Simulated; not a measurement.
# La2SiF2: a trial structure relaxed

Where does this trial cell of La2SiF2 go when cell and atoms are let free?

Program: an electronic-structure code. Level of theory: DFT PBE, scalar-relativistic, plane waves, PAW. These are calculated values, not measurements.

2 further runs of the same task are left out: 1 that didn't finish, 1 set aside as unsound or not needed.

**1. Starting point**

It takes space group P4/mmm (No. 123, tetragonal). Conventional cell: a = 4.328 Å, b = 4.328 Å, c = 5.870 Å, α = 90.00°, β = 90.00°, γ = 90.00°. La (site symmetry 4mm) is surrounded by 4 F at 2.65 Å and 2 La at 2.82 to 3.05 Å and 4 Si at 3.37 Å. Si (site symmetry 4/mmm) is surrounded by 8 La at 3.37 Å. Around F (site symmetry mmm) lie 4 La at 2.65 Å.

As a file:

```
CELL_PARAMETERS angstrom
4.32754 0.00000 0.00000
0.00000 4.32754 0.00000
0.00000 0.00000 5.87018
ATOMIC_POSITIONS crystal
La 0.50000 0.50000 0.24000
La 0.50000 0.50000 0.76000
Si 0.00000 0.00000 0.00000
F 0.00000 0.50000 0.50000
F 0.50000 0.00000 0.50000
```

A structure generator made this guess: species swapped into a database cell of CeMg2Si2 (P4/mmm, No. 123), with Si on the Ce sites, F on the Mg sites and La on the Si sites. The dimensions are guesses.

**2. The guess as it stands, on a coarse mesh**

File input.yaml:

```yaml
crystal:
  lattice:
    - [4.32753902, 0.0, 0.0]
    - [0.0, 4.32753902, 0.0]
    - [0.0, 0.0, 5.87017927]
  atoms:
    - { symbol: La, position: [0.5, 0.5, 0.23999999] }
    - { symbol: La, position: [0.5, 0.5, 0.76000001] }
    - { symbol: Si, position: [0.0, 0.0, 0.0] }
    - { symbol: F, position: [0.0, 0.5, 0.5] }
    - { symbol: F, position: [0.5, 0.0, 0.5] }
basis:
  ecutwfc: 420
kpoints:
  mp_grid: { grid: [4, 4, 4] }
hamiltonian:
  xc: pbe
scf:
  occupations: { method: gaussian, width: 0.1 }
  lower_state_search: "off"
output:
  forces: true
  stress: true
  eigenvalues: true
```

Run with:

```bash
$ dft run input.yaml --threads 1 --pin off --max-ram 2560MiB --backend cpu --events-out ev --progress --plain --runs-dir out
```

Output, cut to the lines that bear on the results:

```text
Warning: RAYON_NUM_THREADS=1 ignored (pool sized by the plan → 1); use --threads N
[...]
Pseudopotentials: kind: paw
Pseudopotential: La, paw, valence charge 11, recommended cutoff 420 eV (normal), La.paw
Pseudopotential: Si, paw, valence charge 4, recommended cutoff 420 eV (normal), Si.paw
Pseudopotential: F, paw, valence charge 7, recommended cutoff 420 eV (normal), F.paw
Functional definition: PBE
[...]
Crystal: 5 atoms, lattice volume = 109.934 Å³
Basis set: ecut = 420 eV, 2147 PW (Γ), exchange–correlation on 60×60×80 points (8 copies of the dense FFT grid, shifted against one another)
Bands: 25, of which v1, the nominal top of the filled ones, is band 20 counted from 1 (19 counted from 0)
Symmetry: 16 space group operations
Space group: P4/mmm (ITA 123), of the structure as read, at distance tolerance 4.8e-5 Å
k-points: 18 of 64
[...]
SCF iter   1: F=—  HF=-14756.511533 eV  |F-HF|=—  |Δ(HF+E_count)|=         —  Δρ=6.33e-3  dr2=5.35e-2  ethr=1.77e-3  ⟨swp⟩=5.0  Hψ=2096  notcnv=0
[...]
SCF iter   7: F=-14756.503002 eV  HF=-14756.503002 eV  |F-HF|=1.21e-8  |Δ(HF+E_count)|=   1.31e-7  Δρ=4.76e-6  dr2=4.31e-8  ethr=2.50e-10  ⟨swp⟩=10.2  Hψ=2370  notcnv=0
[...]
SCF converged after 7 iterations
Free energy (F): -14756.503002 eV
[...]
E sigma→0 (E₀):  -14756.496194 eV
Entropy (-TS):   -0.013617 eV (-2.723 meV/atom)
Fermi energy:    9.124267 eV
[...]
--- Forces (eV/Å), atoms counted from 1 ---
  atom   1  La     0.00000000     0.00000000     1.77268738
  atom   2  La    -0.00000000     0.00000000    -1.77268738
  atom   3  Si    -0.00000000     0.00000000     0.00000000
  atom   4  F      0.00000000     0.00000000     0.00000000
  atom   5  F      0.00000000    -0.00000000    -0.00000000
[...]
--- Stress (GPa, compression-positive) ---
      -13.111157      -0.000000       0.000000
       -0.000000     -13.111157       0.000000
        0.000000       0.000000      20.044650
  P = ⅓ Tr σ = -2.0592 GPa (-20.592 kbar)
--- Band table (eV; the first three rows and the last of 18) ---
  k-point 0: bands = ["-24.2271", "-23.3894", "-15.1817", "-14.9129", "-9.6392", "-7.7218", "-7.7218", "-6.9441", "-6.9441", "-5.6193", "2.4636", "2.6058", "2.6058", "3.0687", "3.1034", "4.0511", "4.0511", "8.3199", "9.0455", "9.0455", "9.0517", "9.1792", "10.5255", "10.5527", "10.5527"]
[...]
```

It took 3 s on 1 thread of Arm Neoverse V2, shared host; peak memory 0.36 GiB.

Read-out: pressure -2.1 GPa, largest force 1.77 eV/Å, gap on this mesh none (metal). A cheap, loose relaxation comes first.

**3. Coarse relaxation**

input.yaml: that of step 2 with these lines changed.

```diff
@@ -24 +24,6 @@
   eigenvalues: true
+relax:
+  adjacent_minimum: "off"
+  f_tol: 0.04
+  max_steps: 70
+  cell: { stress_tol: 0.4 }
```

Run with:

```bash
$ dft run input.yaml --threads 1 --pin off --max-ram 2560MiB --backend cpu --events-out ev --progress --plain --runs-dir out
```

Output:

```text
Warning: RAYON_NUM_THREADS=1 ignored (pool sized by the plan → 1); use --threads N
Engine: dft, aarch64-unknown-linux-gnu
Pseudopotentials: kind: paw
Pseudopotential: La, paw, valence charge 11, recommended cutoff 420 eV (normal), La.paw
Pseudopotential: Si, paw, valence charge 4, recommended cutoff 420 eV (normal), Si.paw
Pseudopotential: F, paw, valence charge 7, recommended cutoff 420 eV (normal), F.paw
Functional definition: PBE
  parameter kappa = 0.804
  parameter beta = 0.06672455060314922
  exchange = pbe_x(kappa = kappa, mu = beta*pi^2/3)
  correlation = pbe_c(beta = beta)
Crystal: 5 atoms, lattice volume = 109.934 Å³
Basis set: ecut = 420 eV, 2147 PW (Γ), exchange–correlation on 60×60×80 points (8 copies of the dense FFT grid, shifted against one another)
Bands: 25, of which v1, the nominal top of the filled ones, is band 20 counted from 1 (19 counted from 0)
Symmetry: 16 space group operations
Space group: P4/mmm (ITA 123), of the structure as read, at distance tolerance 4.8e-5 Å
k-points: 18 of 64
Non-local potential: La, projectors of the file, l = 0: 3, l = 1: 2, l = 2: 2, l = 3: 3
Non-local potential: Si, projectors of the file, l = 0: 2, l = 1: 2, l = 2: 2
Non-local potential: F, projectors of the file, l = 0: 2, l = 1: 2, l = 2: 1
PAW form: soft (Blöchl's): semilocal exchange-correlation on the pseudo side does not see the compensation charge
PAW one-centre angular grid: La, 590 points (default); XC on 64 Gauss nodes
PAW one-centre angular grid: Si, 110 points (default); XC on 64 Gauss nodes
PAW one-centre angular grid: F, 110 points (default); XC on 64 Gauss nodes
Initial density: superposition of atomic densities (neutral atoms: chi_scale 0, normalization atom), corrected by the library's trained network
Initial wavefunctions: pseudopotential atomic-orbital guess
Functional: x = pbe(κ = 0.804, μ = 0.2195149727645171), c = pbe(β = 0.06672455060314922)
SCF iter   1: F=—  HF=-14756.511533 eV  |F-HF|=—  |Δ(HF+E_count)|=         —  Δρ=6.33e-3  dr2=5.35e-2  ethr=1.77e-3  ⟨swp⟩=5.0  Hψ=2096  notcnv=0
preconditioner: auto → LDOS  [metal: Δε(μ)=0.101 eV  Ē_g=10.082 eV  σ=0.100 eV  W_gap=0.49  n_scr=20 (ndim 8)  ℏωp=20.0 eV  f_vac=0.012  D(μ)=2.73/eV (n_scr^D=18)  β→1.0]
SCF iter   2: F=—  HF=-14756.522340 eV  |F-HF|=—  |Δ(HF+E_count)|=   1.08e-2  Δρ=5.92e-3  dr2=6.46e-2  ethr=1.34e-4  ⟨swp⟩=3.2  Hψ=1104  notcnv=0  defer=7
SCF iter   3: F=—  HF=-14756.503056 eV  |F-HF|=—  |Δ(HF+E_count)|=   1.93e-2  Δρ=8.11e-4  dr2=8.83e-4  ethr=1.34e-4  ⟨swp⟩=2.7  Hψ=829  notcnv=0  defer=7
SCF iter   4: F=—  HF=-14756.502880 eV  |F-HF|=—  |Δ(HF+E_count)|=   1.76e-4  Δρ=2.10e-4  dr2=4.28e-5  ethr=2.21e-6  ⟨swp⟩=2.0  Hψ=794  notcnv=0  defer=7
SCF iter   5: F=—  HF=-14756.503001 eV  |F-HF|=—  |Δ(HF+E_count)|=   1.22e-4  Δρ=5.95e-5  dr2=3.86e-6  ethr=1.07e-7  ⟨swp⟩=2.1  Hψ=807  notcnv=0  defer=5
SCF iter   6: F=—  HF=-14756.503002 eV  |F-HF|=—  |Δ(HF+E_count)|=   8.58e-7  Δρ=2.26e-5  dr2=4.67e-7  ethr=9.66e-9  ⟨swp⟩=2.0  Hψ=768  notcnv=0  defer=5
SCF iter   7: F=-14756.503002 eV  HF=-14756.503002 eV  |F-HF|=1.22e-8  |Δ(HF+E_count)|=   1.31e-7  Δρ=4.76e-6  dr2=4.32e-8  ethr=2.50e-10  ⟨swp⟩=10.2  Hψ=2369  notcnv=0
SCF 1 converged in 7 iterations: F = -14756.503002 eV  dr2 = 4.32e-8
relax step   1: F+E_penalty+E_count = -14756.50300247 eV  Δ(F+E_penalty+E_count) = +0.000e0 eV  max|allowed force component| = 1.773e0 eV/Å  Δτ_max = 0.0000 Å  P = -2.059 GPa  Ω = 109.934 Å³  (7 SCF iters, dr2 threshold 1.00e-7 eV, accepted)
Crystal: 5 atoms, lattice volume = 108.142 Å³
Basis set: ecut = 420 eV, 2113 PW (Γ), exchange–correlation on 60×60×80 points (8 copies of the dense FFT grid, shifted against one another)
Initial density: handed on by an earlier stage of this run
Initial wavefunctions: those handed on with the density
iter 1 solved again at ethr=1.44e-3 eV; its pass at ethr=3.10e-3 eV (dr2=5.78e-1 eV) is discarded
SCF iter   1: F=—  HF=-14757.702210 eV  |F-HF|=—  |Δ(HF+E_count)|=         —  Δρ=1.53e-2  dr2=5.78e-1  ethr=1.44e-3  ⟨swp⟩=1.0  Hψ=3751  notcnv=0
preconditioner: auto → Kerker (q_TF=auto, 2.312 Å⁻¹)  [metal: Δε(μ)=0.017 eV  Ē_g=10.544 eV  σ=0.100 eV  W_gap=0.10  n_scr=20 (ndim 8)  ℏωp=20.2 eV  f_vac=0.005  D(μ)=3.64/eV (n_scr^D=28)]
SCF iter   2: F=—  HF=-14757.596989 eV  |F-HF|=—  |Δ(HF+E_count)|=   1.05e-1  Δρ=9.16e-3  dr2=2.27e-1  ethr=1.44e-3  ⟨swp⟩=3.0  Hψ=558  notcnv=0
SCF iter   3: F=—  HF=-14757.537897 eV  |F-HF|=—  |Δ(HF+E_count)|=   5.91e-2  Δρ=1.75e-3  dr2=4.11e-3  ethr=5.68e-4  ⟨swp⟩=3.8  Hψ=934  notcnv=0
SCF iter   4: F=—  HF=-14757.537645 eV  |F-HF|=—  |Δ(HF+E_count)|=   2.52e-4  Δρ=5.87e-4  dr2=1.15e-3  ethr=1.03e-5  ⟨swp⟩=2.3  Hψ=953  notcnv=0  defer=2
SCF iter   5: F=—  HF=-14757.537478 eV  |F-HF|=—  |Δ(HF+E_count)|=   1.68e-4  Δρ=3.32e-4  dr2=2.39e-4  ethr=2.86e-6  ⟨swp⟩=2.6  Hψ=714  notcnv=0  defer=2
SCF iter   6: F=—  HF=-14757.537710 eV  |F-HF|=—  |Δ(HF+E_count)|=   2.33e-4  Δρ=3.35e-4  dr2=8.43e-5  ethr=5.99e-7  ⟨swp⟩=2.0  Hψ=767  notcnv=0  defer=2
SCF iter   7: F=—  HF=-14757.537690 eV  |F-HF|=—  |Δ(HF+E_count)|=   1.98e-5  Δρ=6.57e-5  dr2=9.55e-6  ethr=2.11e-7  ⟨swp⟩=2.0  Hψ=727  notcnv=0  defer=2
SCF iter   8: F=—  HF=-14757.537690 eV  |F-HF|=—  |Δ(HF+E_count)|=   1.82e-7  Δρ=2.19e-5  dr2=1.49e-6  ethr=2.39e-8  ⟨swp⟩=2.1  Hψ=660  notcnv=0  defer=2
SCF iter   9: F=-14757.537691 eV  HF=-14757.537691 eV  |F-HF|=1.30e-7  |Δ(HF+E_count)|=   4.37e-7  Δρ=6.76e-6  dr2=9.37e-8  ethr=1.25e-9  ⟨swp⟩=9.9  Hψ=2576  notcnv=0
SCF 2 converged in 9 iterations: F = -14757.537691 eV  dr2 = 9.37e-8
relax step   2: F+E_penalty+E_count = -14757.53769087 eV  Δ(F+E_penalty+E_count) = -1.035e0 eV  max|allowed force component| = 1.457e0 eV/Å  Δτ_max = 0.1087 Å  P = -1.478 GPa  Ω = 108.142 Å³  energy of the carried Pulay correction = +2.483e-3 eV  (9 SCF iters, dr2 threshold 5.00e-7 eV, accepted)
Crystal: 5 atoms, lattice volume = 101.840 Å³
Basis set: ecut = 420 eV, 2013 PW (Γ), exchange–correlation on 60×60×80 points (8 copies of the dense FFT grid, shifted against one another)
SCF iter   1: F=—  HF=-14758.670585 eV  |F-HF|=—  |Δ(HF+E_count)|=         —  Δρ=1.89e-2  dr2=1.24e0  ethr=3.10e-3  ⟨swp⟩=14.5  Hψ=3342  notcnv=0
preconditioner: auto → Kerker (q_TF=auto, 2.335 Å⁻¹)  [metal: Δε(μ)=0.084 eV  Ē_g=10.483 eV  σ=0.100 eV  W_gap=0.44  n_scr=20 (ndim 8)  ℏωp=20.8 eV  f_vac=0.003  D(μ)=2.38/eV (n_scr^D=16)]
SCF iter   2: F=—  HF=-14758.497634 eV  |F-HF|=—  |Δ(HF+E_count)|=   1.73e-1  Δρ=9.01e-3  dr2=3.77e-1  ethr=3.10e-3  ⟨swp⟩=2.9  Hψ=698  notcnv=0  defer=9
SCF iter   3: F=—  HF=-14758.431418 eV  |F-HF|=—  |Δ(HF+E_count)|=   6.62e-2  Δρ=5.21e-3  dr2=6.76e-2  ethr=9.42e-4  ⟨swp⟩=3.9  Hψ=822  notcnv=0  defer=10
SCF iter   4: F=—  HF=-14758.418778 eV  |F-HF|=—  |Δ(HF+E_count)|=   1.26e-2  Δρ=2.96e-3  dr2=1.75e-2  ethr=1.69e-4  ⟨swp⟩=3.1  Hψ=880  notcnv=0  defer=6
SCF iter   5: F=—  HF=-14758.414285 eV  |F-HF|=—  |Δ(HF+E_count)|=   4.49e-3  Δρ=8.69e-4  dr2=2.33e-3  ethr=4.37e-5  ⟨swp⟩=2.7  Hψ=846  notcnv=0  defer=6
SCF iter   6: F=—  HF=-14758.414053 eV  |F-HF|=—  |Δ(HF+E_count)|=   2.32e-4  Δρ=3.39e-4  dr2=2.44e-4  ethr=5.82e-6  ⟨swp⟩=2.3  Hψ=741  notcnv=0  defer=6
SCF iter   7: F=—  HF=-14758.414554 eV  |F-HF|=—  |Δ(HF+E_count)|=   5.01e-4  Δρ=1.05e-4  dr2=2.02e-5  ethr=6.11e-7  ⟨swp⟩=2.3  Hψ=698  notcnv=0  defer=6
SCF iter   8: F=—  HF=-14758.414573 eV  |F-HF|=—  |Δ(HF+E_count)|=   1.87e-5  Δρ=3.42e-5  dr2=2.17e-6  ethr=5.05e-8  ⟨swp⟩=2.2  Hψ=683  notcnv=0  defer=6
SCF iter   9: F=-14758.414575 eV  HF=-14758.414575 eV  |F-HF|=3.96e-8  |Δ(HF+E_count)|=   2.44e-6  Δρ=1.19e-5  dr2=2.93e-7  ethr=1.25e-9  ⟨swp⟩=12.4  Hψ=3012  notcnv=0
the search or the solves at the SCF's close seem to have found levels that the self-consistency loop had missed (the run counts 1). By its estimate they hold under 1e-12 electrons; where the run keeps them, the occupations were computed again with them
SCF 3 converged in 9 iterations: F = -14758.414575 eV  dr2 = 2.93e-7
relax step   3: F+E_penalty+E_count = -14758.41457518 eV  Δ(F+E_penalty+E_count) = -8.769e-1 eV  max|allowed force component| = 6.868e-1 eV/Å  Δτ_max = 0.0282 Å  P = +1.067 GPa  Ω = 101.840 Å³  energy of the carried Pulay correction = +1.154e-2 eV  (9 SCF iters, dr2 threshold 5.00e-7 eV, accepted)
[... from here on, the SCF cycles and remarks between the steps are left out ...]
relax step   4: F+E_penalty+E_count = -14758.74823161 eV  Δ(F+E_penalty+E_count) = -3.337e-1 eV  max|allowed force component| = 2.078e-1 eV/Å  Δτ_max = 0.0238 Å  P = +2.633 GPa  Ω = 98.145 Å³  energy of the carried Pulay correction = +1.712e-2 eV  (9 SCF iters, dr2 threshold 5.00e-7 eV, accepted)
relax step   5: F+E_penalty+E_count = -14758.78368498 eV  Δ(F+E_penalty+E_count) = -3.545e-2 eV  max|allowed force component| = 2.717e-1 eV/Å  Δτ_max = 0.0059 Å  P = -0.978 GPa  Ω = 101.090 Å³  energy of the carried Pulay correction = +1.266e-2 eV  (8 SCF iters, dr2 threshold 5.00e-7 eV, accepted)
relax step   6: F+E_penalty+E_count = -14758.79331884 eV  Δ(F+E_penalty+E_count) = -9.634e-3 eV  max|allowed force component| = 7.561e-2 eV/Å  Δτ_max = 0.0174 Å  P = -0.229 GPa  Ω = 100.719 Å³  energy of the carried Pulay correction = +1.321e-2 eV  (8 SCF iters, dr2 threshold 5.00e-7 eV, accepted)
relax step   7: F+E_penalty+E_count = -14758.79462441 eV  Δ(F+E_penalty+E_count) = -1.306e-3 eV  max|allowed force component| = 7.016e-3 eV/Å  Δτ_max = 0.0057 Å  P = +0.033 GPa  Ω = 100.322 Å³  energy of the carried Pulay correction = +1.381e-2 eV  (8 SCF iters, dr2 threshold 3.57e-7 eV, accepted)
relax step   8: F+E_penalty+E_count = -14758.88572040 eV  Δ(F+E_penalty+E_count) = -9.110e-2 eV  max|allowed force component| = 1.261e-2 eV/Å  Δτ_max = 0.0000 Å  P = +1.062 GPa  Ω = 100.322 Å³  stress off target by 3.04e0 GPa  SCF on the basis re-selected at this cell (its energy is not comparable with the rows above)  (7 SCF iters)
relax step   9: F+E_penalty+E_count = -14758.90411209 eV  Δ(F+E_penalty+E_count) = -1.839e-2 eV  max|allowed force component| = 5.067e-2 eV/Å  Δτ_max = 0.0114 Å  P = +0.406 GPa  Ω = 100.990 Å³  energy of the carried Pulay correction = -8.407e-4 eV  (7 SCF iters, dr2 threshold 5.00e-7 eV, accepted)
relax step  10: F+E_penalty+E_count = -14758.90470844 eV  Δ(F+E_penalty+E_count) = -5.964e-4 eV  max|allowed force component| = 2.714e-3 eV/Å  Δτ_max = 0.0003 Å  P = -0.041 GPa  Ω = 101.461 Å³  energy of the carried Pulay correction = -1.496e-3 eV  (6 SCF iters, dr2 threshold 5.00e-7 eV, accepted)
iter 1 solved again at ethr=3.50e-8 eV; its pass at ethr=3.10e-3 eV (dr2=1.40e-5 eV) is discarded
SCF iter   1: F=—  HF=-14758.906859 eV  |F-HF|=—  |Δ(HF+E_count)|=         —  Δρ=1.49e-4  dr2=3.14e-6  ethr=3.50e-8  ⟨swp⟩=5.9  Hψ=3775  notcnv=0
preconditioner: auto → Kerker (q_TF=auto, 2.336 Å⁻¹)  [metal: Δε(μ)=0.045 eV  Ē_g=10.622 eV  σ=0.100 eV  W_gap=0.24  n_scr=16 (ndim 8)  ℏωp=20.9 eV  f_vac=0.004  D(μ)=4.19/eV (n_scr^D=38)]
SCF iter   2: F=—  HF=-14758.906987 eV  |F-HF|=—  |Δ(HF+E_count)|=   1.28e-4  Δρ=7.25e-5  dr2=8.82e-7  ethr=7.85e-9  ⟨swp⟩=2.0  Hψ=720  notcnv=0
SCF iter   3: F=—  HF=-14758.906994 eV  |F-HF|=—  |Δ(HF+E_count)|=   7.29e-6  Δρ=2.17e-5  dr2=1.71e-7  ethr=2.20e-9  ⟨swp⟩=2.0  Hψ=703  notcnv=0
SCF iter   4: F=—  HF=-14758.906994 eV  |F-HF|=—  |Δ(HF+E_count)|=   4.10e-7  Δρ=3.98e-6  dr2=4.05e-8  ethr=4.28e-10  ⟨swp⟩=2.0  Hψ=730  notcnv=0
SCF iter   5: F=—  HF=-14758.906994 eV  |F-HF|=—  |Δ(HF+E_count)|=   2.40e-8  Δρ=1.15e-6  dr2=6.71e-9  ethr=1.01e-10  ⟨swp⟩=2.2  Hψ=629  notcnv=0
SCF iter   6: F=-14758.906994 eV  HF=-14758.906994 eV  |F-HF|=7.29e-10  |Δ(HF+E_count)|=  1.11e-10  Δρ=4.63e-7  dr2=1.01e-9  ethr=8.00e-12  ⟨swp⟩=5.7  Hψ=1742  notcnv=0
SCF 11 converged in 6 iterations: F = -14758.906994 eV  dr2 = 1.01e-9
relax step  11: F+E_penalty+E_count = -14758.90699435 eV  Δ(F+E_penalty+E_count) = -2.286e-3 eV  max|allowed force component| = 2.614e-3 eV/Å  Δτ_max = 0.0000 Å  P = +0.006 GPa  Ω = 101.461 Å³  stress off target by 5.27e-2 GPa  SCF on the basis re-selected at this cell (its energy is not comparable with the rows above)  (6 SCF iters)
basis re-selected at this cell: Δ(F+E_penalty+E_count) = -2.286e-3 eV, ΔP = +0.046 GPa vs the last step (what re-selecting the basis moved, of the pressure what is left beyond the Pulay correction that the steps carried, after the strain that the cell walked since its last selection, with what the two solves' SCF thresholds leave and, on support functions, any second-order correction that the steps lacked; it is no measure of the basis error at this ecutwfc). This SCF's stress stands 5.27e-2 GPa from its target on what of the cell is left free (relax.cell.stress_tol is 4.00e-1 GPa) and its largest allowed force component is 2.61e-3 eV/Å (relax.f_tol is 4.00e-2 eV/Å): within both
SCF converged after 6 iterations
Free energy (F): -14758.906994 eV
Harris-Foulkes:  -14758.906994 eV  (|F-HF|=7.29e-10)
Internal energy: -14758.886029 eV  (E = F + TS)
E sigma→0 (E₀):  -14758.896512 eV
Entropy (-TS):   -0.020965 eV (-4.193 meV/atom)
Fermi energy:    10.811562 eV
--- Per-component energies (eV) ---
  E_band       = -105.391094
  E_kinetic    = 835.798395
  E_local      = -2226.011171  (includes V_loc(G=0)·N_el)
  E_nonlocal   = 365.942191
  E_hartree    = 864.338770
  E_xc         = -493.435485
  E_vxc        = -546.391632  (∫ρ·V_xc dr)
  E_paw        = -11748.010025  (= ΣΔE_a)
  E_vpaw       = -263.409643  (= ΣTr[D̂ρ^β])
  E_aug_tail   = 0.004122  (compensation charges beyond the density's cutoff)
  E_ewald      = -2357.512826
  E_smearing   = -0.020965  (= −TS)
  E_closure    = -0.000000  (closes the sum)
  Σ components = -14758.906994   (vs F -14758.906994, Δ=0.00e0)
--- Forces (eV/Å), atoms counted from 1 ---
  atom   1  La     0.00000000    -0.00000000    -0.00261359
  atom   2  La    -0.00000000     0.00000000     0.00261359
  atom   3  Si     0.00000000    -0.00000000     0.00000000
  atom   4  F      0.00000000     0.00000000     0.00000000
  atom   5  F     -0.00000000    -0.00000000     0.00000000
  max |Σ_I F_I| component: 2.93e-30 eV/Å
--- Stress (GPa, compression-positive) ---
       -0.017871       0.000000       0.000000
        0.000000      -0.017871      -0.000000
        0.000000      -0.000000       0.052686
  P = ⅓ Tr σ = 0.0056 GPa (0.056 kbar)
--- Band table (eV; the first three rows and the last of 18) ---
  k-point 0: bands = ["-22.4846", "-22.3033", "-14.6290", "-13.9595", "-6.3697", "-5.9099", "-5.9099", "-5.6851", "-5.6767", "-5.6767", "3.3673", "3.3673", "3.3821", "3.7184", "3.7438", "5.2884", "5.2884", "8.7683", "9.6516", "10.2854", "10.9649", "10.9649", "11.8695", "12.1693", "12.3824"]
  k-point 1: bands = ["-22.4632", "-22.3262", "-14.6233", "-13.9594", "-6.3462", "-5.8842", "-5.8842", "-5.7261", "-5.7047", "-5.7047", "3.0459", "3.3829", "3.3829", "3.7151", "4.1829", "5.2901", "5.2901", "8.4267", "10.1836", "10.4569", "10.8839", "10.8839", "11.6205", "12.0805", "12.3807"]
  k-point 2: bands = ["-22.4297", "-22.3612", "-14.6177", "-13.9594", "-6.3193", "-5.8458", "-5.8458", "-5.7706", "-5.7454", "-5.7454", "2.8733", "3.3984", "3.3984", "3.7113", "4.4697", "5.2915", "5.2915", "8.1476", "10.7490", "10.8052", "10.8052", "10.9567", "11.2596", "11.7007", "12.3809"]
  k-point 17: bands = ["-22.2658", "-22.2388", "-14.3796", "-14.3796", "-6.4491", "-6.4491", "-6.3612", "-6.0297", "-6.0297", "-6.0089", "3.1901", "3.5492", "4.0443", "4.0443", "4.3513", "4.8745", "5.8371", "8.4114", "8.4114", "8.8013", "11.9428", "11.9429", "12.1734", "12.1734", "12.3565"]
--- Relaxed structure (9 steps of the walk, 9 accepted, 2 SCFs on fresh bases) ---
  F+E_penalty+E_count = -14758.90699435 eV   max|allowed force component| = 2.614e-3 eV/Å   (the final SCF, on the basis selected at the relaxed cell)
  cell:  # Å, volume = 101.4611 Å³
    - [3.7899486076942064, 2.9631266802996446e-33, 1.3588961712076072e-35]
    - [1.7941867972456564e-34, 3.7899486076942064, -5.273821797964506e-34]
    - [1.8428871664662162e-35, -7.153783998020513e-34, 7.063710333024597]
  atoms:
    - { symbol: La, position: [0.5, 0.5, 0.25253985895356745] }
    - { symbol: La, position: [0.5, 0.5, 0.7474601410464327] }
    - { symbol: Si, position: [-4.846769624993743e-34, -1.4602890004722863e-34, -1.1820582617244722e-19] }
    - { symbol: F, position: [1.5367794342136806e-34, 0.5, 0.49999999999999994] }
    - { symbol: F, position: [0.5, -1.0708786003463432e-34, 0.49999999999999994] }
```

Run time: 39 s. Hardware: 1 thread of Arm Neoverse V2, shared host; peak memory 0.39 GiB.

Relaxation path:

| step | energy from step 1 (eV/cell) | largest force component (eV/Å) | pressure (GPa) | volume (Å³) |
| --- | --- | --- | --- | --- |
| 1 | 0.0000 | 1.7727 | -2.06 | 109.93 |
| 2 | -1.0347 | 1.4572 | -1.48 | 108.14 |
| 3 | -1.9116 | 0.6868 | 1.07 | 101.84 |
| 4 | -2.2452 | 0.2078 | 2.63 | 98.14 |
| 5 | -2.2807 | 0.2717 | -0.98 | 101.09 |
| 6 | -2.2903 | 0.0756 | -0.23 | 100.72 |
| 7 | -2.2916 | 0.0070 | 0.03 | 100.32 |
| 8 | -2.3827 | 0.0126 | 1.06 | 100.32 |
| 9 | -2.4011 | 0.0507 | 0.41 | 100.99 |
| 10 | -2.4017 | 0.0027 | -0.04 | 101.46 |
| 11 | -2.4040 | 0.0026 | 0.01 | 101.46 |

Step 1 is the start. Steps 8, 11 each repeat the geometry before them on a plane-wave basis chosen anew, so the energy can jump there without any move.

|  | before | after | change |
| --- | --- | --- | --- |
| a (Å) | 4.328 | 3.790 | -12.4 % |
| b (Å) | 4.328 | 3.790 | -12.4 % |
| c (Å) | 5.870 | 7.064 | +20.3 % |
| volume (Å³/atom) | 21.99 | 20.29 | -7.7 % |
| shortest distance (Å) | 2.648 | 2.578 | -2.6 % |
| space group (0.01 Å) | P4/mmm | P4/mmm | same |

Forces and stress were held to the start's 16 operations: a distortion of lower symmetry was not tested.

(Continued in part 2 of 2.)
